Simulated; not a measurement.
# Y2Cl3: one candidate of a structure search

Aim: relax a trial structure of Y2Cl3 and see where it ends.

Method: DFT PBE, scalar-relativistic, plane waves, PAW.

## 1. The system as given

It takes space group P4/mmm (No. 123, tetragonal). The conventional cell has a = 5.045 Å, b = 5.045 Å, c = 5.095 Å, α = 90.00°, β = 90.00°, γ = 90.00°. Y (site symmetry 4/mmm) has 4 Cl at 2.52 Å as nearest neighbours. Y (site symmetry 4/mmm) has 6 Cl at 2.52 to 2.55 Å as nearest neighbours. Cl (site symmetry mmm) has 4 Y at 2.52 Å as nearest neighbours. Cl (site symmetry 4/mmm) is surrounded by 2 Y at 2.55 Å.

Coordinates:

```
CELL_PARAMETERS angstrom
5.04519 0.00000 0.00000
0.00000 5.04519 0.00000
0.00000 0.00000 5.09479
ATOMIC_POSITIONS crystal
Y 0.50000 0.50000 0.50000
Y 0.00000 0.00000 0.50000
Cl 0.00000 0.50000 0.50000
Cl 0.50000 0.00000 0.50000
Cl 0.00000 0.00000 0.00000
```

A structure generator made this guess: random cell by space group and Wyckoff sites (P4/mmm, No. 123). Lengths come from tabulated atomic sizes and are only a guess.

## 2. A first look at the guess

Contents of input.yaml:

```yaml
crystal:
  lattice:
    - [5.04519092, 0.0, 0.0]
    - [0.0, 5.04519092, 0.0]
    - [0.0, 0.0, 5.09478792]
  atoms:
    - { symbol: "Y", position: [0.5, 0.5, 0.5] }
    - { symbol: "Y", position: [0.0, 0.0, 0.5] }
    - { symbol: Cl, position: [0.0, 0.5, 0.5] }
    - { symbol: Cl, position: [0.5, 0.0, 0.5] }
    - { symbol: Cl, position: [0.0, 0.0, 0.0] }
basis:
  ecutwfc: 420
kpoints:
  mp_grid: { grid: [4, 4, 4] }
hamiltonian:
  xc: pbe
scf:
  occupations: { method: gaussian, width: 0.1 }
  lower_state_search: "off"
output:
  forces: true
  stress: true
  eigenvalues: true
```

Launch:

```
$ dft run input.yaml --threads 1 --pin off --max-ram 2560MiB --backend cpu --events-out ev --progress --plain --runs-dir out
```

Standard output (excerpt; [...] marks lines left out):

```text
Warning: RAYON_NUM_THREADS=1 ignored (pool sized by the plan → 1); use --threads N
[...]
Pseudopotentials: kind: paw
Pseudopotential: Y, paw, valence charge 11, recommended cutoff 420 eV (normal), Y.paw
Pseudopotential: Cl, paw, valence charge 7, recommended cutoff 420 eV (normal), Cl.paw
Functional definition: PBE
[...]
Crystal: 5 atoms, lattice volume = 129.682 Å³
Basis set: ecut = 420 eV, 2525 PW (Γ), exchange–correlation on 72×72×72 points (8 copies of the dense FFT grid, shifted against one another)
Bands: 27, of which v1, the nominal top of the filled ones, is band 22 counted from 1 (21 counted from 0)
Symmetry: 16 space group operations
Space group: P4/mmm (ITA 123), of the structure as read, at distance tolerance 5.1e-5 Å
k-points: 18 of 64
[...]
SCF iter   1: F=—  HF=-10941.797840 eV  |F-HF|=—  |Δ(HF+E_count)|=         —  Δρ=9.06e-3  dr2=2.55e-1  ethr=1.77e-3  ⟨swp⟩=6.6  Hψ=2196  notcnv=0
[...]
SCF iter  10: F=-10941.719784 eV  HF=-10941.719784 eV  |F-HF|=4.72e-8  |Δ(HF+E_count)|=   2.35e-7  Δρ=4.52e-6  dr2=2.86e-8  ethr=2.33e-10  ⟨swp⟩=7.9  Hψ=1996  notcnv=0
[...]
SCF converged after 10 iterations
Free energy (F): -10941.719784 eV
[...]
E sigma→0 (E₀):  -10941.707088 eV
Entropy (-TS):   -0.025393 eV (-5.079 meV/atom)
Fermi energy:    8.844538 eV
[...]
--- Forces (eV/Å), atoms counted from 1 ---
  atom   1  Y      0.00000000    -0.00000000     0.00000000
  atom   2  Y     -0.00000000    -0.00000000     0.00000000
  atom   3  Cl     0.00000000     0.00000000     0.00000000
  atom   4  Cl    -0.00000000     0.00000000     0.00000000
  atom   5  Cl    -0.00000000     0.00000000     0.00000000
[...]
--- Stress (GPa, compression-positive) ---
       16.404454       0.000000       0.000000
        0.000000      16.404454       0.000000
        0.000000       0.000000       3.674871
  P = ⅓ Tr σ = 12.1613 GPa (121.613 kbar)
--- Band table (eV; the first three rows and the last of 18) ---
  k-point 0: bands = ["-34.9526", "-34.8736", "-15.4494", "-15.4494", "-15.0953", "-15.0515", "-15.0515", "-14.8954", "-10.7364", "-10.5566", "-8.4974", "1.4357", "1.4357", "1.5715", "2.1208", "2.1208", "2.1696", "3.6672", "3.8341", "3.8341", "6.0100", "7.8481", "7.9214", "7.9214", [...]
[...]
```

Run time: 2.9 s. Hardware: 1 thread of Intel Xeon Platinum 8488C (Sapphire Rapids), shared host; peak memory 0.44 GiB.

From the probe: pressure 12.2 GPa, largest force 0.00 eV/Å, gap on this mesh none (metal). A guess like this is first relaxed loosely on the coarse mesh.

## 3. A loose first relaxation

input.yaml: that of step 2 with these lines changed.

```diff
@@ -24 +24,6 @@
   eigenvalues: true
+relax:
+  adjacent_minimum: "off"
+  f_tol: 0.04
+  max_steps: 70
+  cell: { stress_tol: 0.4 }
```

Launch:

```
$ dft run input.yaml --threads 1 --pin off --max-ram 2560MiB --backend cpu --events-out ev --progress --plain --runs-dir out
```

Standard output:

```text
Warning: RAYON_NUM_THREADS=1 ignored (pool sized by the plan → 1); use --threads N
Engine: dft, x86_64-unknown-linux-gnu
Pseudopotentials: kind: paw
Pseudopotential: Y, paw, valence charge 11, recommended cutoff 420 eV (normal), Y.paw
Pseudopotential: Cl, paw, valence charge 7, recommended cutoff 420 eV (normal), Cl.paw
Functional definition: PBE
  parameter kappa = 0.804
  parameter beta = 0.06672455060314922
  exchange = pbe_x(kappa = kappa, mu = beta*pi^2/3)
  correlation = pbe_c(beta = beta)
Crystal: 5 atoms, lattice volume = 129.682 Å³
Basis set: ecut = 420 eV, 2525 PW (Γ), exchange–correlation on 72×72×72 points (8 copies of the dense FFT grid, shifted against one another)
Bands: 27, of which v1, the nominal top of the filled ones, is band 22 counted from 1 (21 counted from 0)
Symmetry: 16 space group operations
Space group: P4/mmm (ITA 123), of the structure as read, at distance tolerance 5.1e-5 Å
k-points: 18 of 64
Non-local potential: Y, projectors of the file, l = 0: 3, l = 1: 2, l = 2: 2, l = 3: 1
Non-local potential: Cl, projectors of the file, l = 0: 2, l = 1: 2, l = 2: 2
PAW form: soft (Blöchl's): semilocal exchange-correlation on the pseudo side does not see the compensation charge
PAW one-centre angular grid: Y, 590 points (default); XC on 64 Gauss nodes
PAW one-centre angular grid: Cl, 110 points (default); XC on 64 Gauss nodes
Initial density: superposition of atomic densities (neutral atoms: chi_scale 0, normalization atom), corrected by the library's trained network
Initial wavefunctions: pseudopotential atomic-orbital guess
Functional: x = pbe(κ = 0.804, μ = 0.2195149727645171), c = pbe(β = 0.06672455060314922)
SCF iter   1: F=—  HF=-10941.797840 eV  |F-HF|=—  |Δ(HF+E_count)|=         —  Δρ=9.06e-3  dr2=2.55e-1  ethr=1.77e-3  ⟨swp⟩=6.6  Hψ=2196  notcnv=0
preconditioner: auto → LDOS  [metal: Δε(μ)=0.046 eV  Ē_g=7.534 eV  σ=0.100 eV  W_gap=0.26  n_scr=26 (ndim 8)  ℏωp=14.9 eV  f_vac=0.052  D(μ)=5.15/eV (n_scr^D=32)  β→1.0]
SCF iter   2: F=—  HF=-10941.696013 eV  |F-HF|=—  |Δ(HF+E_count)|=   1.02e-1  Δρ=5.30e-3  dr2=4.15e-2  ethr=5.92e-4  ⟨swp⟩=2.6  Hψ=1004  notcnv=0  defer=15
SCF iter   3: F=—  HF=-10941.717168 eV  |F-HF|=—  |Δ(HF+E_count)|=   2.12e-2  Δρ=1.74e-3  dr2=6.81e-3  ethr=9.65e-5  ⟨swp⟩=2.0  Hψ=861  notcnv=0  defer=15
SCF iter   4: F=—  HF=-10941.718545 eV  |F-HF|=—  |Δ(HF+E_count)|=   1.38e-3  Δρ=6.48e-4  dr2=1.48e-3  ethr=1.58e-5  ⟨swp⟩=2.0  Hψ=676  notcnv=0  defer=15
SCF iter   5: F=—  HF=-10941.719018 eV  |F-HF|=—  |Δ(HF+E_count)|=   4.73e-4  Δρ=3.54e-4  dr2=2.83e-4  ethr=3.44e-6  ⟨swp⟩=2.3  Hψ=622  notcnv=0  defer=15
SCF iter   6: F=—  HF=-10941.719291 eV  |F-HF|=—  |Δ(HF+E_count)|=   2.74e-4  Δρ=1.63e-4  dr2=8.20e-5  ethr=6.58e-7  ⟨swp⟩=2.0  Hψ=668  notcnv=0  defer=15
SCF iter   7: F=—  HF=-10941.719782 eV  |F-HF|=—  |Δ(HF+E_count)|=   4.91e-4  Δρ=5.59e-5  dr2=9.90e-6  ethr=1.91e-7  ⟨swp⟩=2.4  Hψ=703  notcnv=0  defer=14
SCF iter   8: F=—  HF=-10941.719784 eV  |F-HF|=—  |Δ(HF+E_count)|=   1.64e-6  Δρ=2.49e-5  dr2=1.65e-6  ethr=2.30e-8  ⟨swp⟩=2.2  Hψ=775  notcnv=0  defer=14
SCF iter   9: F=—  HF=-10941.719784 eV  |F-HF|=—  |Δ(HF+E_count)|=   9.23e-8  Δρ=1.22e-5  dr2=3.18e-7  ethr=3.83e-9  ⟨swp⟩=2.0  Hψ=681  notcnv=0  defer=14
SCF iter  10: F=-10941.719784 eV  HF=-10941.719784 eV  |F-HF|=4.72e-8  |Δ(HF+E_count)|=   2.35e-7  Δρ=4.52e-6  dr2=2.86e-8  ethr=2.33e-10  ⟨swp⟩=7.9  Hψ=1996  notcnv=0
SCF 1 converged in 10 iterations: F = -10941.719784 eV  dr2 = 2.86e-8
relax step   1: F+E_penalty+E_count = -10941.71978413 eV  Δ(F+E_penalty+E_count) = +0.000e0 eV  max|allowed force component| = 4.114e-29 eV/Å  Δτ_max = 0.0000 Å  P = +12.161 GPa  Ω = 129.682 Å³  (10 SCF iters, dr2 threshold 1.00e-7 eV, accepted)
Crystal: 5 atoms, lattice volume = 144.773 Å³
Basis set: ecut = 420 eV, 2865 PW (Γ), exchange–correlation on 72×72×72 points (8 copies of the dense FFT grid, shifted against one another)
Initial density: handed on by an earlier stage of this run
Initial wavefunctions: those handed on with the density
iter 1 solved again at ethr=8.03e-4 eV; its pass at ethr=3.10e-3 eV (dr2=3.45e-1 eV) is discarded
SCF iter   1: F=—  HF=-10942.667511 eV  |F-HF|=—  |Δ(HF+E_count)|=         —  Δρ=8.33e-3  dr2=3.46e-1  ethr=8.03e-4  ⟨swp⟩=1.0  Hψ=2930  notcnv=0
preconditioner: auto → LDOS  [metal: Δε(μ)=0.073 eV  Ē_g=7.141 eV  σ=0.100 eV  W_gap=0.38  n_scr=26 (ndim 8)  ℏωp=14.1 eV  f_vac=0.070  D(μ)=4.91/eV (n_scr^D=32)  β→1.0]
SCF iter   2: F=—  HF=-10942.540946 eV  |F-HF|=—  |Δ(HF+E_count)|=   1.27e-1  Δρ=4.33e-3  dr2=3.26e-2  ethr=8.03e-4  ⟨swp⟩=3.1  Hψ=968  notcnv=0  defer=1
SCF iter   3: F=—  HF=-10942.566184 eV  |F-HF|=—  |Δ(HF+E_count)|=   2.52e-2  Δρ=1.97e-3  dr2=1.29e-2  ethr=7.59e-5  ⟨swp⟩=2.1  Hψ=1073  notcnv=0  defer=7
SCF iter   4: F=—  HF=-10942.565510 eV  |F-HF|=—  |Δ(HF+E_count)|=   6.74e-4  Δρ=8.89e-4  dr2=3.37e-3  ethr=2.99e-5  ⟨swp⟩=2.3  Hψ=636  notcnv=0  defer=7
SCF iter   5: F=—  HF=-10942.565672 eV  |F-HF|=—  |Δ(HF+E_count)|=   1.62e-4  Δρ=4.79e-4  dr2=7.95e-4  ethr=7.83e-6  ⟨swp⟩=2.5  Hψ=719  notcnv=0  defer=7
SCF iter   6: F=—  HF=-10942.565783 eV  |F-HF|=—  |Δ(HF+E_count)|=   1.10e-4  Δρ=2.08e-4  dr2=1.87e-4  ethr=1.85e-6  ⟨swp⟩=2.1  Hψ=690  notcnv=0  defer=7
SCF iter   7: F=—  HF=-10942.566406 eV  |F-HF|=—  |Δ(HF+E_count)|=   6.23e-4  Δρ=5.71e-5  dr2=1.05e-5  ethr=4.35e-7  ⟨swp⟩=2.6  Hψ=773  notcnv=0  defer=6
SCF iter   8: F=—  HF=-10942.566406 eV  |F-HF|=—  |Δ(HF+E_count)|=   2.89e-7  Δρ=2.54e-5  dr2=1.11e-6  ethr=2.44e-8  ⟨swp⟩=2.1  Hψ=697  notcnv=0  defer=6
SCF iter   9: F=-10942.566408 eV  HF=-10942.566407 eV  |F-HF|=4.70e-7  |Δ(HF+E_count)|=   1.15e-6  Δρ=1.14e-5  dr2=2.46e-7  ethr=1.16e-9  ⟨swp⟩=7.7  Hψ=2024  notcnv=0
SCF 2 converged in 9 iterations: F = -10942.566408 eV  dr2 = 2.46e-7
relax step   2: F+E_penalty+E_count = -10942.56640779 eV  Δ(F+E_penalty+E_count) = -8.466e-1 eV  max|allowed force component| = 6.090e-29 eV/Å  Δτ_max = 0.0000 Å  P = +3.544 GPa  Ω = 144.773 Å³  energy of the carried Pulay correction = -2.755e-4 eV  (9 SCF iters, dr2 threshold 5.00e-7 eV, accepted)
Crystal: 5 atoms, lattice volume = 151.735 Å³
Basis set: ecut = 420 eV, 2949 PW (Γ), exchange–correlation on 72×72×72 points (8 copies of the dense FFT grid, shifted against one another)
iter 1 solved again at ethr=1.47e-4 eV; its pass at ethr=3.10e-3 eV (dr2=6.32e-2 eV) is discarded
SCF iter   1: F=—  HF=-10942.719699 eV  |F-HF|=—  |Δ(HF+E_count)|=         —  Δρ=3.69e-3  dr2=6.38e-2  ethr=1.47e-4  ⟨swp⟩=1.0  Hψ=2576  notcnv=0
preconditioner: auto → LDOS  [metal: Δε(μ)=0.033 eV  Ē_g=6.892 eV  σ=0.100 eV  W_gap=0.18  n_scr=26 (ndim 8)  ℏωp=13.8 eV  f_vac=0.064  D(μ)=5.78/eV (n_scr^D=48)  β→1.0]
SCF iter   2: F=—  HF=-10942.694178 eV  |F-HF|=—  |Δ(HF+E_count)|=   2.55e-2  Δρ=2.11e-3  dr2=9.22e-3  ethr=1.47e-4  ⟨swp⟩=2.2  Hψ=840  notcnv=0
SCF iter   3: F=—  HF=-10942.701990 eV  |F-HF|=—  |Δ(HF+E_count)|=   7.81e-3  Δρ=9.53e-4  dr2=2.69e-3  ethr=2.15e-5  ⟨swp⟩=2.0  Hψ=846  notcnv=0
SCF iter   4: F=—  HF=-10942.701959 eV  |F-HF|=—  |Δ(HF+E_count)|=   3.08e-5  Δρ=4.26e-4  dr2=7.69e-4  ethr=6.25e-6  ⟨swp⟩=2.1  Hψ=677  notcnv=0
SCF iter   5: F=—  HF=-10942.701928 eV  |F-HF|=—  |Δ(HF+E_count)|=   3.13e-5  Δρ=2.14e-4  dr2=1.55e-4  ethr=1.79e-6  ⟨swp⟩=2.7  Hψ=793  notcnv=0
SCF iter   6: F=—  HF=-10942.702620 eV  |F-HF|=—  |Δ(HF+E_count)|=   6.92e-4  Δρ=9.46e-5  dr2=4.95e-5  ethr=3.60e-7  ⟨swp⟩=2.1  Hψ=748  notcnv=0
SCF iter   7: F=—  HF=-10942.702620 eV  |F-HF|=—  |Δ(HF+E_count)|=   1.94e-7  Δρ=2.62e-5  dr2=2.38e-6  ethr=1.15e-7  ⟨swp⟩=1.8  Hψ=521  notcnv=0
SCF iter   8: F=-10942.702621 eV  HF=-10942.702620 eV  |F-HF|=1.92e-7  |Δ(HF+E_count)|=   3.60e-7  Δρ=8.55e-6  dr2=1.09e-7  ethr=1.16e-9  ⟨swp⟩=6.8  Hψ=2129  notcnv=0
SCF 3 converged in 8 iterations: F = -10942.702621 eV  dr2 = 1.09e-7
relax step   3: F+E_penalty+E_count = -10942.70262051 eV  Δ(F+E_penalty+E_count) = -1.362e-1 eV  max|allowed force component| = 3.826e-30 eV/Å  Δτ_max = 0.0000 Å  P = +1.070 GPa  Ω = 151.735 Å³  energy of the carried Pulay correction = -3.926e-4 eV  (8 SCF iters, dr2 threshold 5.00e-7 eV, accepted)
Crystal: 5 atoms, lattice volume = 155.602 Å³
Basis set: ecut = 420 eV, 3053 PW (Γ), exchange–correlation on 72×72×72 points (8 copies of the dense FFT grid, shifted against one another)
iter 1 solved again at ethr=6.56e-5 eV; its pass at ethr=3.10e-3 eV (dr2=2.82e-2 eV) is discarded
SCF iter   1: F=—  HF=-10942.734177 eV  |F-HF|=—  |Δ(HF+E_count)|=         —  Δρ=2.60e-3  dr2=2.85e-2  ethr=6.56e-5  ⟨swp⟩=1.0  Hψ=2564  notcnv=0
preconditioner: auto → LDOS  [metal: Δε(μ)=0.048 eV  Ē_g=6.805 eV  σ=0.100 eV  W_gap=0.26  n_scr=26 (ndim 8)  ℏωp=13.6 eV  f_vac=0.061  D(μ)=5.55/eV (n_scr^D=32)  β→1.0]
SCF iter   2: F=—  HF=-10942.724367 eV  |F-HF|=—  |Δ(HF+E_count)|=   9.81e-3  Δρ=1.48e-3  dr2=5.60e-3  ethr=6.56e-5  ⟨swp⟩=2.0  Hψ=796  notcnv=0
SCF iter   3: F=—  HF=-10942.726778 eV  |F-HF|=—  |Δ(HF+E_count)|=   2.41e-3  Δρ=6.43e-4  dr2=1.09e-3  ethr=1.30e-5  ⟨swp⟩=2.0  Hψ=824  notcnv=0
SCF iter   4: F=—  HF=-10942.726877 eV  |F-HF|=—  |Δ(HF+E_count)|=   9.86e-5  Δρ=2.62e-4  dr2=2.61e-4  ethr=2.52e-6  ⟨swp⟩=2.1  Hψ=673  notcnv=0
SCF iter   5: F=—  HF=-10942.727580 eV  |F-HF|=—  |Δ(HF+E_count)|=   7.03e-4  Δρ=1.12e-4  dr2=3.27e-5  ethr=6.06e-7  ⟨swp⟩=2.8  Hψ=824  notcnv=0
SCF iter   6: F=—  HF=-10942.727595 eV  |F-HF|=—  |Δ(HF+E_count)|=   1.48e-5  Δρ=4.84e-5  dr2=1.12e-5  ethr=7.61e-8  ⟨swp⟩=2.0  Hψ=670  notcnv=0
SCF iter   7: F=—  HF=-10942.727597 eV  |F-HF|=—  |Δ(HF+E_count)|=   2.14e-6  Δρ=1.96e-5  dr2=1.68e-6  ethr=2.61e-8  ⟨swp⟩=1.8  Hψ=514  notcnv=0
SCF iter   8: F=-10942.727597 eV  HF=-10942.727597 eV  |F-HF|=1.14e-8  |Δ(HF+E_count)|=   9.82e-8  Δρ=5.94e-6  dr2=8.93e-8  ethr=1.16e-9  ⟨swp⟩=6.1  Hψ=1987  notcnv=0
SCF 4 converged in 8 iterations: F = -10942.727597 eV  dr2 = 8.93e-8
relax step   4: F+E_penalty+E_count = -10942.72759667 eV  Δ(F+E_penalty+E_count) = -2.498e-2 eV  max|allowed force component| = 7.218e-30 eV/Å  Δτ_max = 0.0000 Å  P = -0.002 GPa  Ω = 155.602 Å³  energy of the carried Pulay correction = -4.548e-4 eV  (8 SCF iters, dr2 threshold 5.00e-7 eV, accepted)
Basis set: ecut = 420 eV, 3053 PW (Γ), exchange–correlation on 80×80×72 points (8 copies of the dense FFT grid, shifted against one another)
Initial wavefunctions: pseudopotential atomic-orbital guess (no wavefunctions were taken with the density)
iter 1 solved again at ethr=8.09e-8 eV; its pass at ethr=3.10e-3 eV (dr2=3.48e-5 eV) is discarded
SCF iter   1: F=—  HF=-10942.728862 eV  |F-HF|=—  |Δ(HF+E_count)|=         —  Δρ=1.53e-4  dr2=4.12e-6  ethr=8.09e-8  ⟨swp⟩=4.1  Hψ=3696  notcnv=0
preconditioner: auto → LDOS  [metal: Δε(μ)=0.021 eV  Ē_g=6.738 eV  σ=0.100 eV  W_gap=0.12  n_scr=26 (ndim 8)  ℏωp=13.6 eV  f_vac=0.060  D(μ)=6.35/eV (n_scr^D=56)  β→1.0]
SCF iter   2: F=—  HF=-10942.729234 eV  |F-HF|=—  |Δ(HF+E_count)|=   3.72e-4  Δρ=9.82e-6  dr2=9.52e-8  ethr=9.59e-9  ⟨swp⟩=2.1  Hψ=854  notcnv=0
SCF iter   3: F=—  HF=-10942.729234 eV  |F-HF|=—  |Δ(HF+E_count)|=   7.37e-8  Δρ=2.34e-6  dr2=1.29e-8  ethr=7.44e-12  ⟨swp⟩=6.3  Hψ=2040  notcnv=0
SCF iter   4: F=—  HF=-10942.729234 eV  |F-HF|=—  |Δ(HF+E_count)|=   3.85e-9  Δρ=1.29e-6  dr2=4.76e-9  ethr=7.44e-12  ⟨swp⟩=4.8  Hψ=1615  notcnv=0
SCF iter   5: F=-10942.729234 eV  HF=-10942.729234 eV  |F-HF|=4.11e-10  |Δ(HF+E_count)|=  7.49e-10  Δρ=6.19e-7  dr2=1.45e-9  ethr=7.44e-12  ⟨swp⟩=4.1  Hψ=1548  notcnv=0
SCF 5 converged in 5 iterations: F = -10942.729234 eV  dr2 = 1.45e-9
relax step   5: F+E_penalty+E_count = -10942.72923399 eV  Δ(F+E_penalty+E_count) = -1.637e-3 eV  max|allowed force component| = 1.676e-29 eV/Å  Δτ_max = 0.0000 Å  P = +0.018 GPa  Ω = 155.602 Å³  stress off target by 5.79e-2 GPa  SCF on the basis re-selected at this cell (its energy is not comparable with the rows above)  (5 SCF iters)
basis re-selected at this cell: Δ(F+E_penalty+E_count) = -1.637e-3 eV, ΔP = +0.020 GPa vs the last step (what re-selecting the basis moved, of the pressure what is left beyond the Pulay correction that the steps carried, after the strain that the cell walked since its last selection, with what the two solves' SCF thresholds leave and, on support functions, any second-order correction that the steps lacked; it is no measure of the basis error at this ecutwfc). The dense FFT grid was sized anew with the basis: this SCF ran on 40×40×36 points, the steps before it on 36×36×36, so part of this shift can come from that change (see relax.cell in the input reference). This SCF's stress stands 5.79e-2 GPa from its target on what of the cell is left free (relax.cell.stress_tol is 4.00e-1 GPa) and its largest allowed force component is 1.68e-29 eV/Å (relax.f_tol is 4.00e-2 eV/Å): within both
SCF converged after 5 iterations
Free energy (F): -10942.729234 eV
Harris-Foulkes:  -10942.729234 eV  (|F-HF|=4.11e-10)
Internal energy: -10942.697484 eV  (E = F + TS)
E sigma→0 (E₀):  -10942.713359 eV
Entropy (-TS):   -0.031750 eV (-6.350 meV/atom)
Fermi energy:    7.070730 eV
--- Per-component energies (eV) ---
  E_band       = -398.814861
  E_kinetic    = 1096.699415
  E_local      = -2632.877124  (includes V_loc(G=0)·N_el)
  E_nonlocal   = 185.502717
  E_hartree    = 906.900843
  E_xc         = -668.303570
  E_vxc        = -764.722608  (∫ρ·V_xc dr)
  E_paw        = -7628.834556  (= ΣΔE_a)
  E_vpaw       = -97.219588  (= ΣTr[D̂ρ^β])
  E_aug_tail   = 0.000276  (compensation charges beyond the density's cutoff)
  E_ewald      = -2201.785486
  E_smearing   = -0.031750  (= −TS)
  E_closure    = -0.000000  (closes the sum)
  Σ components = -10942.729234   (vs F -10942.729234, Δ=0.00e0)
--- Forces (eV/Å), atoms counted from 1 ---
  atom   1  Y      0.00000000     0.00000000     0.00000000
  atom   2  Y      0.00000000    -0.00000000     0.00000000
  atom   3  Cl     0.00000000     0.00000000     0.00000000
  atom   4  Cl     0.00000000     0.00000000     0.00000000
  atom   5  Cl    -0.00000000    -0.00000000     0.00000000
  max |Σ_I F_I| component: 2.66e-29 eV/Å
--- Stress (GPa, compression-positive) ---
       -0.002256       0.000000       0.000000
        0.000000      -0.002256       0.000000
        0.000000       0.000000       0.057868
  P = ⅓ Tr σ = 0.0178 GPa (0.178 kbar)
--- Band table (eV; the first three rows and the last of 18) ---
  k-point 0: bands = ["-37.4078", "-37.3440", "-17.5474", "-17.5474", "-17.4729", "-17.3829", "-17.3829", "-17.2911", "-11.7616", "-11.5970", "-10.3646", "-0.2607", "-0.2607", "0.3804", "0.4436", "0.4436", "0.9123", "1.6688", "1.9657", "1.9657", "4.9745", "5.9870", "6.5128", "6.5128", "7.5208", "7.6811", "8.1993"]
  k-point 1: bands = ["-37.4077", "-37.3437", "-17.5471", "-17.5471", "-17.5197", "-17.3825", "-17.3825", "-17.2932", "-11.7525", "-11.5951", "-10.1574", "-0.2252", "-0.2252", "0.2004", "0.4551", "0.4551", "0.8588", "0.8832", "1.7144", "1.7144", "5.0011", "6.5812", "6.9337", "6.9337", "7.5282", "7.7457", "8.3098"]
  k-point 2: bands = ["-37.4077", "-37.3435", "-17.5651", "-17.5467", "-17.5467", "-17.3821", "-17.3821", "-17.2952", "-11.7447", "-11.5932", "-9.9375", "-0.2068", "-0.1851", "-0.1851", "0.4702", "0.4702", "0.4754", "0.8066", "1.4845", "1.4845", "5.0284", "7.1282", "7.1282", "7.4435", "7.5355", "8.3774", "8.4747"]
  k-point 17: bands = ["-37.4059", "-37.3444", "-17.6744", "-17.6744", "-17.5631", "-17.3554", "-17.3554", "-17.2951", "-11.2333", "-11.2333", "-9.9318", "-1.4214", "-1.3257", "-0.4438", "-0.4353", "-0.0646", "0.0532", "0.0532", "2.0750", "2.0750", "7.7784", "8.3156", "8.3833", "8.3833", "8.5549", "8.7637", "9.3225"]
--- Relaxed structure (4 steps of the walk, 4 accepted, 1 SCFs on fresh bases) ---
  F+E_penalty+E_count = -10942.72923399 eV   max|allowed force component| = 1.676e-29 eV/Å   (the final SCF, on the basis selected at the relaxed cell)
  cell:  # Å, volume = 155.6017 Å³
    - [5.498107955483825, 7.67864003068501e-34, 0.0]
    - [7.67864003068501e-34, 5.498107955483825, 0.0]
    - [0.0, 0.0, 5.147397423994871]
  atoms:
    - { symbol: Y, position: [0.5, 0.5, 0.5] }
    - { symbol: Y, position: [-9.543394764073811e-37, 6.918961203953537e-36, 0.5] }
    - { symbol: Cl, position: [-2.0041129004555066e-35, 0.5, 0.5] }
    - { symbol: Cl, position: [0.5, -2.6244335601203075e-36, 0.5] }
    - { symbol: Cl, position: [-5.7260368584443076e-36, -8.589055287666461e-36, 0.0] }
```

Wall time 17 s (1 thread of Intel Xeon Platinum 8488C (Sapphire Rapids), shared host); peak memory 0.47 GiB.

Step by step:

| step | energy from step 1 (eV/cell) | largest force component (eV/Å) | pressure (GPa) | volume (Å³) |
| --- | --- | --- | --- | --- |
| 1 | 0.0000 | 0.0000 | 12.16 | 129.68 |
| 2 | -0.8466 | 0.0000 | 3.54 | 144.77 |
| 3 | -0.9828 | 0.0000 | 1.07 | 151.74 |
| 4 | -1.0078 | 0.0000 | 0.00 | 155.60 |
| 5 | -1.0094 | 0.0000 | 0.02 | 155.60 |

Step 1 is the start. Step 5 repeats the geometry before it on a plane-wave basis chosen anew for that cell, so its energy need not be comparable with the rows above.

|  | before | after | change |
| --- | --- | --- | --- |
| a (Å) | 5.045 | 5.498 | +9.0 % |
| b (Å) | 5.045 | 5.498 | +9.0 % |
| c (Å) | 5.095 | 5.147 | +1.0 % |
| volume (Å³/atom) | 25.94 | 31.12 | +20.0 % |
| shortest distance (Å) | 2.523 | 2.574 | +2.0 % |
| space group (0.01 Å) | P4/mmm | P4/mmm | same |

Forces and stress were held to the start's 16 operations: a distortion of lower symmetry was not tested.

(Continued in part 2 of 2.)
